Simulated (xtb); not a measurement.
**MoH2O4 (SMILES [O]=[Mo](=[O])([OH])[OH]) at GFN2-xTB**

What is the adiabatic electron affinity of MoH2O4 at GFN2-xTB? 

The results are computed with xtb 6.7.1.

5 further runs of the same task are left out: 2 that didn't finish, 3 set aside as unsound or not needed.

### 1 The system as given

MoH2O4 has 7 atoms, charge 0, and is taken as a singlet. As SMILES, `[O]=[Mo](=[O])([OH])[OH]`. The shape comes from a force field and isn't a relaxed structure. This is one conformer, not always the lowest. The run starts from this shape.

Bond lengths: O1–Mo2 1.845 Å, Mo2–O3 1.789 Å, Mo2–O4 1.972 Å, Mo2–O5 2.047 Å, O4–H6 1.025 Å, O5–H7 1.002 Å. Angles: O1–Mo2–O3 108.0°, O1–Mo2–O4 112.5°, O1–Mo2–O5 109.1°, O3–Mo2–O4 108.2°, O3–Mo2–O5 110.0°, O4–Mo2–O5 109.0°, Mo2–O4–H6 107.4°, Mo2–O5–H7 104.4°.

### 2 An optimisation with harmonic vibrations at GFN2-xTB

File coord:

```
$coord
     -0.314828372363     -3.818380607419     -0.401566801483  o
      0.150044254295     -0.505501738337      0.581657701160  mo
      2.211357511037     -0.492084682853      3.260722428042  o
     -3.040380361910      1.156512388271      1.557890217141  o
      1.758768104189      1.466238500097     -2.332111010401  o
     -4.028896097702      1.513481653213     -0.069163976161  h
      3.379586201281      0.551233110553     -2.683789042194  h
$end
```

Run with:

```sh
$ xtb coord --ohess --json > coord.out
```

The log of the run:

```text
* xtb version 6.7.1
[...]
          :  # basis functions                  28          :
[...]
          :  # electrons                        32          :
[...]
          :  Hamiltonian                  GFN2-xTB          :
[...]
          :  net charge                          0          :
          :  unpaired electrons                  0          :
[...]
   *** convergence criteria satisfied after 15 iterations ***
[...]
   *** GEOMETRY OPTIMIZATION CONVERGED AFTER 28 ITERATIONS ***
[...]
   *** convergence criteria satisfied after 3 iterations ***
[...]
         ::                     SUMMARY                     ::
         :::::::::::::::::::::::::::::::::::::::::::::::::::::
         :: total energy             -19.422279217709 Eh    ::
         :: gradient norm              0.000378658735 Eh/a0 ::
         :: HOMO-LUMO gap              4.850555065032 eV    ::
         ::.................................................::
         :: SCC energy               -19.523783983603 Eh    ::
         :: -> isotropic ES            0.170519547537 Eh    ::
         :: -> anisotropic ES          0.007932560669 Eh    ::
         :: -> anisotropic XC          0.002568309100 Eh    ::
         :: -> dispersion             -0.004217400110 Eh    ::
         :: repulsion energy           0.101504765894 Eh    ::
         :: add. restraining           0.000000000000 Eh    ::
         :: total charge               0.000000000000 e     ::
         :::::::::::::::::::::::::::::::::::::::::::::::::::::
[...]
        16        2.0000           -0.4220895             -11.4856 (HOMO)
        17                         -0.2438349              -6.6351 (LUMO)
[...]
     #   Z          covCN         q      C6AA      α(0)
     1   8          0.804    -0.503    23.874     6.550
     2  42          3.217     1.190   331.760    43.823
     3   8          0.804    -0.503    23.874     6.550
     4   8          1.609    -0.460    22.076     6.341
     5   8          1.609    -0.460    22.076     6.341
     6   1          0.806     0.368     0.548     1.163
     7   1          0.806     0.368     0.548     1.163
[...]
     #   Z sym  total        # sym  WBO       # sym  WBO       # sym  WBO
 ---------------------------------------------------------------------------
     1   8      2.345 --     2      2.072     3      0.111
     2  42      6.825 --     3      2.072     1      2.072     4      1.297
                             5      1.297
     3   8      2.344 --     2      2.072     1      0.111
     4   8      2.331 --     2      1.297     6      0.814
     5   8      2.331 --     2      1.297     7      0.814
     6   1      0.865 --     4      0.814
     7   1      0.865 --     5      0.814
 ---------------------------------------------------------------------------
[...]
molecular dipole:
                 x           y           z       tot (Debye)
 q only:       -0.498       1.502      -1.134
   full:       -0.702       2.118      -1.600       6.980
molecular quadrupole (traceless):
[...]
 projected vibrational frequencies (cm⁻¹)
eigval :       -0.00    -0.00    -0.00     0.00     0.00     0.00
eigval :      173.56   212.81   215.96   234.56   291.10   297.67
eigval :      337.60   462.71   472.27   598.53   622.73   903.10
eigval :      940.32  3555.29  3560.55
 reduced masses (amu)
    1:     11.73    2:      7.71    3:     11.56    4:     12.70    5:     15.82    6:     13.88
    7:      5.12    8:      2.40    9:      2.62   10:      4.68   11:      1.69   12:     15.90
   13:      1.69   14:      1.23   15:      1.44   16:      7.61   17:      7.30   18:     17.24
[...]
         ::                  THERMODYNAMIC                  ::
         :::::::::::::::::::::::::::::::::::::::::::::::::::::
         :: total free energy         -19.423295917578 Eh   ::
         ::.................................................::
         :: total energy              -19.422279217709 Eh   ::
         :: zero point energy           0.029339990624 Eh   ::
         :: G(RRHO) w/o ZPVE           -0.030356690493 Eh   ::
         :: G(RRHO) contrib.           -0.001016699869 Eh   ::
         :::::::::::::::::::::::::::::::::::::::::::::::::::::
[...]
          | TOTAL ENERGY              -19.422279217709 Eh   |
          | TOTAL ENTHALPY            -19.384836891672 Eh   |
          | TOTAL FREE ENERGY         -19.423295917578 Eh   |
          | GRADIENT NORM               0.000378521500 Eh/α |
[...]
```

Standard error:

```text
normal termination of xtb
```

Wall time 0.21 s (1 thread of Arm Neoverse V1, shared host).

### 3 The doublet anion: a structure relaxation at GFN2-xTB

File coord:

```
$coord
     -0.322028228897     -3.589194623024     -0.231207991348  o
      0.210232031365     -0.601802181648      0.427890686399  mo
      1.654266249497     -0.361126662416      3.166462888945  o
     -2.704122495294      0.996282510164      0.606488702437  o
      2.164681275759      0.688786275165     -1.937177147615  o
     -4.371087704349      1.614638692664      0.992465263392  h
      3.483729008009      1.123952407144     -3.111282886106  h
$end
```

Run with:

```sh
$ xtb coord --opt tight -c -1 -u 1 --molden | tee run.log
```

The log of the run:

```text
* xtb version 6.7.1
[...]
          :  # basis functions                  28          :
[...]
          :  # electrons                        33          :
[...]
          :  Hamiltonian                  GFN2-xTB          :
[...]
          :  net charge                         -1          :
          :  unpaired electrons                  1          :
[...]
   *** convergence criteria satisfied after 15 iterations ***
[...]
   *** GEOMETRY OPTIMIZATION CONVERGED AFTER 17 ITERATIONS ***
[...]
   *** convergence criteria satisfied after 3 iterations ***
[...]
         ::                     SUMMARY                     ::
         :::::::::::::::::::::::::::::::::::::::::::::::::::::
         :: total energy             -19.625964386594 Eh    ::
         :: gradient norm              0.000281323710 Eh/a0 ::
         :: HOMO-LUMO gap              2.471723733832 eV    ::
         ::.................................................::
         :: SCC energy               -19.704973220386 Eh    ::
         :: -> isotropic ES            0.309488463324 Eh    ::
         :: -> anisotropic ES         -0.000534643994 Eh    ::
         :: -> anisotropic XC         -0.000268068821 Eh    ::
         :: -> dispersion             -0.004698079391 Eh    ::
         :: repulsion energy           0.079008833792 Eh    ::
         :: add. restraining           0.000000000000 Eh    ::
         :: total charge              -1.000000000000 e     ::
         :::::::::::::::::::::::::::::::::::::::::::::::::::::
[...]
        17        1.0000           -0.1222089              -3.3255 (HOMO)
        18                         -0.0313747              -0.8538 (LUMO)
[...]
     #   Z          covCN         q      C6AA      α(0)
     1   8          0.804    -0.627    26.828     6.943
     2  42          3.189     0.925   346.790    44.805
     3   8          0.804    -0.627    26.828     6.943
     4   8          1.592    -0.595    25.069     6.757
     5   8          1.592    -0.594    25.067     6.757
     6   1          0.808     0.259     0.856     1.453
     7   1          0.808     0.259     0.856     1.453
[...]
     #   Z sym  total        # sym  WBO       # sym  WBO       # sym  WBO
 ---------------------------------------------------------------------------
     1   8      2.192 --     2      1.982
     2  42      6.002 --     1      1.982     3      1.982     5      0.974
                             4      0.973
     3   8      2.192 --     2      1.982
     4   8      1.995 --     2      0.973     6      0.883
     5   8      1.995 --     2      0.974     7      0.883
     6   1      0.933 --     4      0.883
     7   1      0.933 --     5      0.883
 ---------------------------------------------------------------------------
[...]
molecular dipole:
                 x           y           z       tot (Debye)
 q only:       -0.285       0.829      -0.602
   full:       -0.352       1.031      -0.754       3.369
molecular quadrupole (traceless):
[...]
          | TOTAL ENERGY              -19.625964386594 Eh   |
          | GRADIENT NORM               0.000281323710 Eh/α |
          | HOMO-LUMO GAP               2.471723733832 eV   |
           -------------------------------------------------
[...]
```

Standard error:

```text
normal termination of xtb
```

It took 0.079 s on 1 thread of Arm Neoverse V1, shared host.

The path in brief:

```tsv
step	energy from the first frame kept (eV)
0	0.0000
1	-1.0466
2	-1.7143
3	-1.9383
4	-2.1328
5	-2.2319
6	-2.3608
7	-2.3941
8	-2.4103
9	-2.4184
10	-2.4218
11	-2.4232
12	-2.4250
13	-2.4260
14	-2.4271
15	-2.4274
16	-2.4274
```

After the run. Bond lengths: O1–Mo2 1.659 Å, Mo2–O3 1.659 Å, Mo2–O4 2.017 Å, Mo2–O5 2.017 Å, O4–H6 0.962 Å, O5–H7 0.962 Å. Angles: O1–Mo2–O3 116.9°, O1–Mo2–O4 114.3°, O1–Mo2–O5 114.4°, O3–Mo2–O4 114.3°, O3–Mo2–O5 114.4°, O4–Mo2–O5 75.9°, Mo2–O4–H6 118.5°, Mo2–O5–H7 118.6°.

### 4 What came out

Level: GFN2-xTB.

| quantity | value |
| --- | --- |
| run 1, GFN2-xTB: total energy at the end | -19.42228 Eh |
| run 1, GFN2-xTB: dipole moment | 6.98 D |
| run 1, GFN2-xTB: HOMO energy | -11.49 eV |
| run 1, GFN2-xTB: LUMO energy | -6.64 eV |
| run 1, GFN2-xTB: HOMO–LUMO gap | 4.85 eV |
| run 1, GFN2-xTB: dispersion energy | -11.07 kJ/mol |
| run 1, GFN2-xTB: mean polarisability (D4 model) | 71.9 bohr³ |
| run 1, GFN2-xTB: lowest harmonic wavenumber | 174 cm⁻¹ |
| run 1, GFN2-xTB: highest harmonic wavenumber | 3561 cm⁻¹ |
| run 1, GFN2-xTB: zero-point energy | 77.0 kJ/mol |
| doublet anion: total energy at the end | -19.62596 Eh |
| doublet anion: HOMO energy (partly filled) | -3.33 eV |
| doublet anion: LUMO energy | -0.85 eV |
| doublet anion: dispersion energy | -12.33 kJ/mol |
| doublet anion: mean polarisability (D4 model) | 75.1 bohr³ |
| adiabatic electron affinity (to the doublet anion, no zero-point term) | 5.543 eV |

What this shows: xTB total energies overstate such differences by several eV unless an empirical shift is taken off; none is applied here. The adiabatic electron affinity (to the doublet anion, no zero-point term) is 5.54 eV (128 kcal/mol). All 15 modes (run 1, GFN2-xTB) are real, so the shape is a minimum at this level. Mulliken charges (run 1, GFN2-xTB) run from -0.50 on O3 to +1.19 on Mo2. The optimisation (doublet anion) took 17 steps and changed the energy by -2.427 eV. Mulliken charges (doublet anion) run from -0.63 on O1 to +0.92 on Mo2.
